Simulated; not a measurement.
# KAgBr2 (ordered alloy on rocksalt lattice): maximally localised Wannier functions, part 3 of 4

Aim: build maximally localised Wannier functions for KAgBr2 (ordered alloy on rocksalt lattice) from several sets of trial orbitals, and check spreads and centres, and how well the models interpolate the bands. Plan: PBE, anion s p, 4×4×4; PBE, anion s p, 6×6×6; PBE, anion p, 4×4×4; PBE, metal d and anion p, 4×4×4; PBE, metal d, 4×4×4; r2SCAN, anion s p, 4×4×4; r2SCAN, metal d and anion p, 4×4×4; r2SCAN, metal d, 4×4×4; HSE06, anion s p, 4×4×4 (level, trial orbitals, Wannier mesh).

Plane waves, PAW. The steps go on from the part before.

**6. PBE, metal d, 4×4×4**

input.yaml

```yaml
crystal:
  lattice:
    - [2.1856115241, 1.2618634018, 7.0693491411]
    - [-2.1856115241, 1.2618634018, 7.0693491411]
    - [0.0, -2.5237268035, 7.0693491411]
  atoms:
    - { symbol: K, position: [1.0, 0.0, 0.0] }
    - { symbol: Ag, position: [0.5, 0.5, 0.5] }
    - { symbol: Br, position: [0.2377266228, 0.2377266228, 0.2377266228] }
    - { symbol: Br, position: [0.7622733772, 0.7622733772, 0.7622733772] }
kpoints:
  mp_grid: { grid: [6, 6, 6] }
  band_path:
    path:
      - [[0.0, 0.0, 0.0], [0.5, 0.5, 0.5], [0.8120923524649, 0.1879076475351, 0.5]]
      - [[0.5, -0.1879076475351, 0.1879076475351], [0.5, 8.600417307959e-17, -2.001431630253e-17], [0.0, 0.0, 0.0], [0.3439538237675, -0.3439538237675, 2.703119172289e-17]]
      - [[0.6560461762325, 3.065036031635e-17, 0.3439538237675], [0.5, -3.180644942174e-17, 0.5], [0.0, 0.0, 0.0]]
    npoints: 10
hamiltonian:
  xc: pbe
scf:
  occupations: { method: fixed }
  n_extra_bands: 6
output:
  forces: false
  stress: false
  eigenvalues: true
  wannier:
    kmesh: [4, 4, 4]
    projections: [{ species: Ag, l: d, shell: 4 }]
    minimise: true
    write_hr: true
    conv_tol: 1.0e-08
    max_iter: 3000
  write_density: true
  write_potential: true
  elf: true
  volumetric_format: npy
```

Run with:

```sh
> dft run input.yaml --threads 4 --pin off --max-ram 3686MiB --backend cpu --events-out ev --progress --plain --runs-dir out
```

The program printed:

```text
Warning: RAYON_NUM_THREADS=4 ignored (pool sized by the plan → 4); use --threads N
basis.fft_grid_basis auto: the FFT boxes are laid along the combinations [[1, -1, 0], [0, 1, 0], [0, -1, 1]] of the cell's own vectors, 4.371, 7.506 and 4.371 Å long. The dense box has 30×54×30 points. Along the cell's own vectors, as sized, it would have 54×54×54, 3.24 times as many. Of the 12 symmetry operations that the crystal satisfies within crystal.symmetry.tolerance (time reversal apart; of a slab, those that keep its plane) the dense box along the cell's own vectors carries 12, and the one as laid loses 8 of those. basis.fft_grid_basis: typed keeps the cell's own vectors: state it where this run's energies or levels are differenced outside the engine with another run's, or held beside a run that keeps those vectors. Those combinations have planes normal to reciprocal vector 3, as the cell's own vectors have. Each planar average written beside output.write_density, output.write_potential has a row for each plane of the box: 30. The volumetric files lie along those combinations, not along the cell's own vectors: a cube or XSF file states them, and fields.json those of NumPy files.
scf.n_extra_bands = 6 over 21 filled bands (N_el = 42.0): the run solves 27 bands
Engine: dft, aarch64-unknown-linux-gnu
Pseudopotentials: kind: paw
Pseudopotential: K, paw, valence charge 9, recommended cutoff 420 eV (normal), K.paw
Pseudopotential: Ag, paw, valence charge 19, recommended cutoff 420 eV (normal), Ag.paw
Pseudopotential: Br, paw, valence charge 7, recommended cutoff 420 eV (normal), Br.paw
Functional definition: PBE
  parameter kappa = 0.804
  parameter beta = 0.06672455060314922
  exchange = pbe_x(kappa = kappa, mu = beta*pi^2/3)
  correlation = pbe_c(beta = beta)
Crystal: 4 atoms, lattice volume = 116.981 Å³
Basis set: ecut = 420 eV, 2291 PW (Γ), FFT grids on a1−a2, a2, −a2+a3
Bands: 27, of which v1, the nominal top of the filled ones, is band 21 counted from 1 (20 counted from 0)
Symmetry: 12 space group operations
Space group: R-3m (ITA 166), of the structure as read, at distance tolerance 4.9e-5 Å
k-points: 32 of 216
Non-local potential: K, projectors of the file, l = 0: 3, l = 1: 2, l = 2: 2
Non-local potential: Ag, projectors of the file, l = 0: 3, l = 1: 2, l = 2: 2, l = 3: 1
Non-local potential: Br, projectors of the file, l = 0: 2, l = 1: 2, l = 2: 2
PAW form: soft (Blöchl's): semilocal exchange-correlation on the pseudo side does not see the compensation charge
PAW one-centre angular grid: K, 110 points (default); XC on 64 Gauss nodes
PAW one-centre angular grid: Ag, 590 points (default); XC on 64 Gauss nodes
PAW one-centre angular grid: Br, 110 points (default); XC on 64 Gauss nodes
Initial density: superposition of atomic densities (neutral atoms: chi_scale 0, normalization atom), corrected by the library's trained network
Initial wavefunctions: pseudopotential atomic-orbital guess
Functional: x = pbe(κ = 0.804, μ = 0.2195149727645171), c = pbe(β = 0.06672455060314922)
SCF iter   1: F=—  HF=-14698.748099 eV  |F-HF|=—  |Δ(HF+E_count)|=         —  Δρ=8.00e-4  dr2=7.03e-4  ethr=1.77e-3  ⟨swp⟩=5.6  Hψ=3168  notcnv=0  defer=122
preconditioner: auto → Resta (q_TF=auto, 2.300 Å⁻¹)  ε∞=3.8  [insulator: Δε(μ)=2.241 eV  Ē_g=11.623 eV  n_scr=28 (ndim 8)  ℏωp=19.4 eV  f_vac=0.072  ε∞_Penn≈3.8]
SCF iter   2: F=—  HF=-14698.749722 eV  |F-HF|=—  |Δ(HF+E_count)|=   1.62e-3  Δρ=3.66e-4  dr2=1.54e-4  ethr=1.67e-6  ⟨swp⟩=3.2  Hψ=2266  notcnv=0  defer=128
SCF iter   3: F=—  HF=-14698.749783 eV  |F-HF|=—  |Δ(HF+E_count)|=   6.10e-5  Δρ=1.20e-4  dr2=1.63e-5  ethr=3.67e-7  ⟨swp⟩=2.0  Hψ=1246  notcnv=0  defer=128
SCF iter   4: F=—  HF=-14698.749794 eV  |F-HF|=—  |Δ(HF+E_count)|=   1.10e-5  Δρ=3.51e-5  dr2=2.16e-6  ethr=3.88e-8  ⟨swp⟩=2.2  Hψ=1189  notcnv=0  defer=121
iter 5 did not close the SCF: its close was put off for the readings that it lacked (scf_convergence_deferred on its scf_iter line)
SCF iter   5: F=-14698.749796 eV  HF=-14698.749796 eV  |F-HF|=9.36e-8  |Δ(HF+E_count)|=   1.55e-6  Δρ=6.92e-6  dr2=8.05e-8  ethr=5.14e-9  ⟨swp⟩=2.0  Hψ=1180  notcnv=0  defer=124
SCF iter   6: F=-14698.749796 eV  HF=-14698.749796 eV  |F-HF|=5.27e-9  |Δ(HF+E_count)|=   1.06e-7  Δρ=2.42e-6  dr2=6.63e-9  ethr=1.92e-10  ⟨swp⟩=8.4  Hψ=4241  notcnv=0
SCF 1 converged in 6 iterations: F = -14698.749796 eV  dr2 = 6.63e-9
NSCF: frozen V_eff on 73 k-points
NSCF: frozen V_eff on 16 k-points
the Wannier pass solved 16 of the 64 points of its mesh, and has the states at the others by symmetry: states obtained by the crystal's operations at points that were solved too leave a residual of 3.86e-13 eV (read by the count's bands and the next), within 8.33e-6 eV
SCF converged after 6 iterations
Free energy (F): -14698.749796 eV
Harris-Foulkes:  -14698.749796 eV  (|F-HF|=5.27e-9)
Internal energy: -14698.749796 eV  (E = F + TS)
E sigma→0 (E₀):  -14698.749796 eV
Fermi energy:    4.435263 eV
--- Per-component energies (eV) ---
  E_band       = -536.258761
  E_kinetic    = 1049.871376
  E_local      = -4885.485792  (includes V_loc(G=0)·N_el)
  E_nonlocal   = 236.986065
  E_hartree    = 2068.213363
  E_xc         = -847.808196
  E_vxc        = -605.187318  (∫ρ·V_xc dr)
  E_paw        = -9180.631906  (= ΣΔE_a)
  E_vpaw       = -468.867894  (= ΣTr[D̂ρ^β])
  E_aug_tail   = 0.000302  (compensation charges beyond the density's cutoff)
  E_ewald      = -3139.895007
  E_smearing   = -0.000000  (= −TS)
  E_closure    = 0.000000  (closes the sum)
  Σ components = -14698.749796   (vs F -14698.749796, Δ=0.00e0)
--- Band table (eV; the first three rows and the last of 32) ---
  k-point 0: bands = ["-84.8758", "-48.4227", "-48.3994", "-48.3994", "-24.4414", "-9.3905", "-9.2666", "-7.9225", "-7.9225", "-7.7252", "1.0403", "1.4865", "1.4865", "2.5864", "2.5864", "2.9424", "3.2684", "3.2684", "3.4171", "4.3095", "4.3095", "6.6823", "9.2495", "10.7773", "11.7647", "11.7647", "12.1453"]
  k-point 1: bands = ["-84.8757", "-48.4227", "-48.3995", "-48.3994", "-24.4393", "-9.3675", "-9.2273", "-7.9305", "-7.9204", "-7.7671", "1.2048", "1.4965", "1.5395", "2.2583", "2.4707", "2.7536", "3.1312", "3.2484", "3.3313", "4.1043", "4.2842", "7.4764", "9.7456", "10.5932", "11.1726", "11.7305", "11.9208"]
  k-point 2: bands = ["-84.8757", "-48.4227", "-48.3997", "-48.3995", "-24.4350", "-9.2966", "-9.1741", "-7.9463", "-7.9323", "-7.8286", "1.2866", "1.5259", "1.6269", "1.8876", "2.3970", "2.6900", "2.7627", "3.0081", "3.0819", "3.9562", "4.3113", "8.4483", "9.7776", "10.5077", "11.7251", "12.0880", "12.3303"]
  k-point 31: bands = ["-84.8758", "-48.4227", "-48.3994", "-48.3994", "-24.4414", "-9.5059", "-9.1205", "-7.9226", "-7.9226", "-7.7620", "1.3543", "1.5199", "1.5199", "2.5882", "2.5882", "2.6857", "3.0022", "3.1293", "3.1293", "4.4353", "4.4353", "7.7506", "8.8339", "10.1655", "11.3594", "11.3594", "12.0746"]
Wannier search: line search 1 of at most 3000: gauge-dependent spread (as the search counts it) 0.2314215 Å², largest recent change 2.5e-2 Å² and fall left 1.5e-5 Å² against conv_tol 1.0e-8 Å², 0 stops escaped
```

It took 4.1 s on 4 threads of Arm Neoverse V1, shared host; peak memory 0.43 GiB.

wannier.win, as written (k points left out):

```
! dft wannier90 interface
! projections by site (counted from 0) and shell: 1 4D
! states of the run's bands (counted from 1): combinations of 11-21
! their least projectability: 0.8515
num_bands = 5
num_wann  = 5
num_iter  = 2000
conv_tol = 1e-8
conv_window = 5
guiding_centres = true
ws_search_size = 3 2 2
write_hr = true

begin unit_cell_cart
Ang
  2.1856115240857825  1.2618634017915416  7.069349141097025
  -2.1856115240857825  1.2618634017915416  7.069349141097025
  0.0  -2.523726803533084  7.06934914110595
end unit_cell_cart

begin atoms_frac
K  1.0  0.0  0.0
Ag  0.5  0.5  0.5
Br  0.2377266228  0.2377266228  0.2377266228
Br  0.7622733772  0.7622733772  0.7622733772
end atoms_frac

mp_grid = 4 4 4
```

wannier.win names the bands that the functions span: combinations of 11-21 (counted from 1; 21 are filled). Combinations are drawn from entangled bands, so such a model needn't follow any one band.

The head of wannier.spreads.toml:

```toml
omega_i_ang2 = 11.34211298096556
omega_d_ang2 = 0.00000000005255343417382846
omega_od_ang2 = 0.22335025010704404
omega_total_ang2 = 11.565463231125158
least_projectability = 0.8515135904356874
b_vectors_match_mmn = true
n_iter = 51
converged = true
rejected_fitted_steps = 1
```

The functions (centres in Å, on-site energies from the top of the filled bands):

```tsv
n	x	y	z	spread (Å²)	on-site (eV)	nearest atoms	distance (Å)
1	0.000	0.000	10.604	3.034	-1.798	Ag2	0.00
2	0.000	0.000	10.604	2.133	-2.015	Ag2	0.00
3	0.000	0.000	10.604	2.133	-2.015	Ag2	0.00
4	0.000	0.000	10.604	2.133	-2.018	Ag2	0.00
5	0.000	0.000	10.604	2.133	-2.018	Ag2	0.00
```

The largest hoppings ⟨m, 0|H|n, R⟩, one of each Hermitian pair (signs follow the phases of the functions):

```tsv
m	n	R	distance (Å)	t (eV)
2	3	0 0 0	0.00	0.185
4	5	0 0 0	0.00	-0.185
3	5	0 0 0	0.00	0.138
2	4	0 0 0	0.00	0.138
2	2	0 1 -1	4.37	-0.060
3	3	0 1 -1	4.37	-0.060
4	4	1 0 -1	4.37	-0.053
5	5	1 -1 0	4.37	-0.053
```

Interpolated bands at the corners of the path, eV from the top of the filled bands:

```tsv
point	e1	e2	e3	e4	e5
Γ	-2.66	-2.66	-1.85	-1.85	-1.57
T	-2.68	-2.68	-1.85	-1.85	-1.62
H_2	-2.12	-2.11	-1.59	-1.57	-1.56
H_0	-2.12	-2.11	-1.59	-1.57	-1.56
L	-2.57	-2.26	-1.81	-1.72	-1.59
Γ	-2.66	-2.66	-1.85	-1.85	-1.57
S_0	-2.11	-2.08	-1.58	-1.57	-1.54
S_2	-2.11	-2.08	-1.58	-1.57	-1.54
F	-2.56	-2.27	-1.83	-1.72	-1.61
Γ	-2.66	-2.66	-1.85	-1.85	-1.57
```

Along the path each interpolated band stays within 0.31, 0.38, 0.27, 0.21, 0.17 eV of the nearest computed level, from the lowest band up.

**7. r2SCAN, anion s p, 4×4×4**

Changes to input.yaml since step 6:

```diff
@@ -19,3 +19,3 @@
 hamiltonian:
-  xc: pbe
+  xc: r2scan
 scf:
@@ -29,3 +29,3 @@
     kmesh: [4, 4, 4]
-    projections: [{ species: Ag, l: d, shell: 4 }]
+    projections: [{ species: Br, l: s, shell: 4 }, { species: Br, l: p, shell: 4 }]
     minimise: true
```

Run with:

```sh
> dft run input.yaml --threads 4 --pin off --max-ram 3686MiB --backend cpu --events-out ev --progress --plain --runs-dir out
```

The program printed, shortened:

```text
Warning: RAYON_NUM_THREADS=4 ignored (pool sized by the plan → 4); use --threads N
[...]
scf.n_extra_bands = 6 over 21 filled bands (N_el = 42.0): the run solves 27 bands
[...]
Pseudopotentials: kind: paw
Pseudopotential: K, paw, valence charge 9, recommended cutoff 500 eV (meta_gga), K.paw
Pseudopotential: Ag, paw, valence charge 19, recommended cutoff 500 eV (meta_gga), Ag.paw
Pseudopotential: Br, paw, valence charge 7, recommended cutoff 500 eV (meta_gga), Br.paw
[...]
SCF converged after 6 iterations
Free energy (F): -14736.906679 eV
[...]
E sigma→0 (E₀):  -14736.906679 eV
Fermi energy:    4.088661 eV
[...]
--- Band table (eV; the first three rows and the last of 32) ---
[... band rows left out ...]
[...]
Wannier search: line search 1 of at most 3000: gauge-dependent spread (as the search counts it) 3.1769879 Å², largest recent change 1.3e-1 Å² and fall left 9.8e-3 Å² against conv_tol 1.0e-8 Å², 0 stops escaped
```

Wall time 8.8 s (4 threads of Arm Neoverse V1, shared host); peak memory 0.68 GiB.

wannier.win names the bands that the functions span: 6-7, combinations of 11-21 (counted from 1; 21 are filled). Combinations are drawn from entangled bands, so such a model needn't follow any one band.

The head of wannier.spreads.toml:

```toml
omega_i_ang2 = 16.408450892804865
omega_d_ang2 = 0.010138367290722594
omega_od_ang2 = 1.5503351608458042
omega_total_ang2 = 17.96892442094139
least_projectability = 0.8221424041515719
b_vectors_match_mmn = true
n_iter = 32
converged = true
rejected_fitted_steps = 1
```

The functions (centres in Å, on-site energies from the top of the filled bands):

```tsv
n	x	y	z	spread (Å²)	on-site (eV)	nearest atoms	distance (Å)
1	0.000	0.000	5.550	1.956	-6.110	Br3	0.51
2	0.000	0.000	15.658	1.956	-6.110	Br4	0.51
3	0.406	-0.235	4.841	2.343	-4.455	Br3	0.51
4	-0.406	-0.235	4.841	2.343	-4.455	Br3	0.51
5	0.000	0.469	4.841	2.343	-4.455	Br3	0.51
6	-0.406	0.235	16.367	2.343	-4.455	Br4	0.51
7	0.406	0.235	16.367	2.343	-4.455	Br4	0.51
8	0.000	-0.469	16.367	2.343	-4.455	Br4	0.51
```

Along the path each interpolated band stays within 0.00, 0.00, 0.16, 0.19, 0.32, 0.08, 0.53, 0.52 eV of the nearest computed level, from the lowest band up.

**8. r2SCAN, metal d and anion p, 4×4×4**

Changes to input.yaml since step 7:

```diff
@@ -29,3 +29,3 @@
     kmesh: [4, 4, 4]
-    projections: [{ species: Br, l: s, shell: 4 }, { species: Br, l: p, shell: 4 }]
+    projections: [{ species: Ag, l: d, shell: 4 }, { species: Br, l: p, shell: 4 }]
     minimise: true
```

Run with:

```sh
> dft run input.yaml --threads 4 --pin off --max-ram 3686MiB --backend cpu --events-out ev --progress --plain --runs-dir out
```

The program printed, shortened:

```text
Warning: RAYON_NUM_THREADS=4 ignored (pool sized by the plan → 4); use --threads N
[...]
scf.n_extra_bands = 6 over 21 filled bands (N_el = 42.0): the run solves 27 bands
[...]
Pseudopotentials: kind: paw
Pseudopotential: K, paw, valence charge 9, recommended cutoff 500 eV (meta_gga), K.paw
Pseudopotential: Ag, paw, valence charge 19, recommended cutoff 500 eV (meta_gga), Ag.paw
Pseudopotential: Br, paw, valence charge 7, recommended cutoff 500 eV (meta_gga), Br.paw
[...]
SCF converged after 6 iterations
Free energy (F): -14736.906679 eV
[...]
E sigma→0 (E₀):  -14736.906679 eV
Fermi energy:    4.088661 eV
[...]
--- Band table (eV; the first three rows and the last of 32) ---
[... band rows left out ...]
[...]
Wannier search: line search 1 of at most 3000: gauge-dependent spread (as the search counts it) 0.2350445 Å², largest recent change 2.1e-2 Å² and fall left 1.5e-5 Å² against conv_tol 1.0e-8 Å², 0 stops escaped
```

Wall time 8.7 s (4 threads of Arm Neoverse V1, shared host); peak memory 0.67 GiB.

wannier.win names the bands that the functions span: 11-21 (counted from 1; 21 are filled).

The head of wannier.spreads.toml:

```toml
omega_i_ang2 = 13.990963121597822
omega_d_ang2 = 0.002976878054817015
omega_od_ang2 = 0.2314158881002429
omega_total_ang2 = 14.225355887752881
least_projectability = 0.9353440542407868
b_vectors_match_mmn = true
n_iter = 75
converged = true
rejected_fitted_steps = 0
```

The functions (centres in Å, on-site energies from the top of the filled bands):

```tsv
n	x	y	z	spread (Å²)	on-site (eV)	nearest atoms	distance (Å)
1	0.000	0.000	10.604	0.718	-1.789	Ag2	0.00
2	0.000	0.000	10.604	0.729	-1.664	Ag2	0.00
3	0.000	0.000	10.604	0.728	-1.676	Ag2	0.00
4	0.000	0.000	10.604	0.717	-1.786	Ag2	0.00
5	0.000	0.000	10.604	0.718	-1.789	Ag2	0.00
6	0.005	-0.003	5.068	1.775	-1.890	Br3	0.03
7	-0.022	-0.031	5.026	1.766	-1.977	Br3	0.04
8	0.016	0.035	5.026	1.766	-1.977	Br3	0.04
9	-0.005	0.003	16.140	1.775	-1.890	Br4	0.03
10	0.022	0.031	16.182	1.766	-1.977	Br4	0.04
11	-0.016	-0.035	16.182	1.766	-1.977	Br4	0.04
```

Along the path each interpolated band stays within 0.02, 0.01, 0.01, 0.02, 0.01, 0.02, 0.01, 0.01, 0.01, 0.02, 0.02 eV of the nearest computed level, from the lowest band up.

**9. r2SCAN, metal d, 4×4×4**

Changes to input.yaml since step 8:

```diff
@@ -29,3 +29,3 @@
     kmesh: [4, 4, 4]
-    projections: [{ species: Ag, l: d, shell: 4 }, { species: Br, l: p, shell: 4 }]
+    projections: [{ species: Ag, l: d, shell: 4 }]
     minimise: true
@@ -34,5 +34 @@
     max_iter: 3000
-  write_density: true
-  write_potential: true
-  elf: true
-  volumetric_format: npy
```

Run with:

```sh
> dft run input.yaml --threads 4 --pin off --max-ram 3686MiB --backend cpu --events-out ev --progress --plain --runs-dir out
```

The program printed, shortened:

```text
Warning: RAYON_NUM_THREADS=4 ignored (pool sized by the plan → 4); use --threads N
[...]
scf.n_extra_bands = 6 over 21 filled bands (N_el = 42.0): the run solves 27 bands
[...]
Pseudopotentials: kind: paw
Pseudopotential: K, paw, valence charge 9, recommended cutoff 500 eV (meta_gga), K.paw
Pseudopotential: Ag, paw, valence charge 19, recommended cutoff 500 eV (meta_gga), Ag.paw
Pseudopotential: Br, paw, valence charge 7, recommended cutoff 500 eV (meta_gga), Br.paw
[...]
SCF converged after 6 iterations
Free energy (F): -14736.906679 eV
[...]
E sigma→0 (E₀):  -14736.906679 eV
Fermi energy:    4.088663 eV
[...]
--- Band table (eV; the first three rows and the last of 32) ---
[... band rows left out ...]
[...]
Wannier search: line search 1 of at most 3000: gauge-dependent spread (as the search counts it) 0.1917365 Å², largest recent change 2.4e-2 Å² and fall left 1.4e-5 Å² against conv_tol 1.0e-8 Å², 0 stops escaped
```

Wall time 7.9 s (4 threads of Arm Neoverse V1, shared host); peak memory 0.67 GiB.

wannier.win names the bands that the functions span: combinations of 11-21 (counted from 1; 21 are filled). Combinations are drawn from entangled bands, so such a model needn't follow any one band.

The head of wannier.spreads.toml:

```toml
omega_i_ang2 = 10.637306999966505
omega_d_ang2 = 0.0000000001219635257377958
omega_od_ang2 = 0.1870710173607328
omega_total_ang2 = 10.8243780174492
least_projectability = 0.8579430872513673
b_vectors_match_mmn = true
n_iter = 58
converged = true
rejected_fitted_steps = 0
```

The functions (centres in Å, on-site energies from the top of the filled bands):

```tsv
n	x	y	z	spread (Å²)	on-site (eV)	nearest atoms	distance (Å)
1	0.000	0.000	10.604	2.746	-1.785	Ag2	0.00
2	0.000	0.000	10.604	2.017	-1.999	Ag2	0.00
3	0.000	0.000	10.604	2.022	-1.969	Ag2	0.00
4	0.000	0.000	10.604	2.022	-1.969	Ag2	0.00
5	0.000	0.000	10.604	2.017	-1.999	Ag2	0.00
```

Along the path each interpolated band stays within 0.34, 0.49, 0.28, 0.19, 0.17 eV of the nearest computed level, from the lowest band up.

**10. HSE06, anion s p, 4×4×4**

input.yaml

```yaml
crystal:
  lattice:
    - [2.1856115241, 1.2618634018, 7.0693491411]
    - [-2.1856115241, 1.2618634018, 7.0693491411]
    - [0.0, -2.5237268035, 7.0693491411]
  atoms:
    - { symbol: K, position: [1.0, 0.0, 0.0] }
    - { symbol: Ag, position: [0.5, 0.5, 0.5] }
    - { symbol: Br, position: [0.2377266228, 0.2377266228, 0.2377266228] }
    - { symbol: Br, position: [0.7622733772, 0.7622733772, 0.7622733772] }
kpoints:
  mp_grid: { grid: [4, 4, 4] }
  band_path:
    path:
      - [0.0, 0.0, 0.0]
      - [0.5, 0.5, 0.5]
      - [0.8120923525, 0.1879076475, 0.5]
      - [0.5, -0.1879076475, 0.1879076475]
      - [0.5, 0.0, 0.0]
      - [0.3439538238, -0.3439538238, 0.0]
      - [0.6560461762, 0.0, 0.3439538238]
      - [0.5, 0.0, 0.5]
    npoints: 1
hamiltonian:
  xc: hse06
scf:
  occupations: { method: fixed }
  n_extra_bands: 6
output:
  forces: false
  stress: false
  eigenvalues: true
  wannier:
    kmesh: [4, 4, 4]
    projections: [{ species: Br, l: s, shell: 4 }, { species: Br, l: p, shell: 4 }]
    minimise: true
    write_hr: true
    conv_tol: 1.0e-08
    max_iter: 3000
```

Run with:

```sh
> dft run input.yaml --threads 4 --pin off --max-ram 3686MiB --backend cpu --events-out ev --progress --plain --runs-dir out
```

The program printed, shortened:

```text
Warning: RAYON_NUM_THREADS=4 ignored (pool sized by the plan → 4); use --threads N
[...]
scf.n_extra_bands = 6 over 21 filled bands (N_el = 42.0): the run solves 27 bands
[...]
Pseudopotentials: kind: paw
Pseudopotential: K, paw, valence charge 9, recommended cutoff 420 eV (normal), K.paw
Pseudopotential: Ag, paw, valence charge 19, recommended cutoff 420 eV (normal), Ag.paw
Pseudopotential: Br, paw, valence charge 7, recommended cutoff 420 eV (normal), Br.paw
[...]
Free energy (F): -14707.039971 eV
Frozen-core exchange: fock
[...]
E sigma→0 (E₀):  -14707.039971 eV
Fermi energy:    3.482968 eV
[...]
--- Band table (eV; the first three rows and the last of 13) ---
[... band rows left out ...]
[...]
Wannier search: line search 1 of at most 3000: gauge-dependent spread (as the search counts it) 3.1007818 Å², largest recent change 2.2e-1 Å² and fall left 4.7e-2 Å² against conv_tol 1.0e-8 Å², 0 stops escaped
```

Wall time 2 min (4 threads of Arm Neoverse V1, shared host); peak memory 2 GiB.

wannier.win names the bands that the functions span: 6-7, combinations of 11-21 (counted from 1; 21 are filled). Combinations are drawn from entangled bands, so such a model needn't follow any one band.

The head of wannier.spreads.toml:

```toml
omega_i_ang2 = 17.42908014503638
omega_d_ang2 = 0.011283272771863638
omega_od_ang2 = 1.2921802817298111
omega_total_ang2 = 18.732543699538056
least_projectability = 0.7951326608043079
b_vectors_match_mmn = true
n_iter = 26
converged = true
rejected_fitted_steps = 0
```

The functions (centres in Å, on-site energies from the top of the filled bands):

```tsv
n	x	y	z	spread (Å²)	on-site (eV)	nearest atoms	distance (Å)
1	0.000	0.000	5.551	1.829	-6.579	Br3	0.51
2	0.000	0.000	15.657	1.829	-6.579	Br4	0.51
3	0.452	-0.261	4.793	2.512	-4.181	Br3	0.58
4	-0.452	-0.261	4.793	2.512	-4.181	Br3	0.58
5	0.000	0.521	4.793	2.512	-4.181	Br3	0.58
6	-0.452	0.261	16.415	2.512	-4.181	Br4	0.58
7	0.452	0.261	16.415	2.512	-4.181	Br4	0.58
8	0.000	-0.521	16.415	2.512	-4.181	Br4	0.58
```

(Part 3 of 4 ends here.)
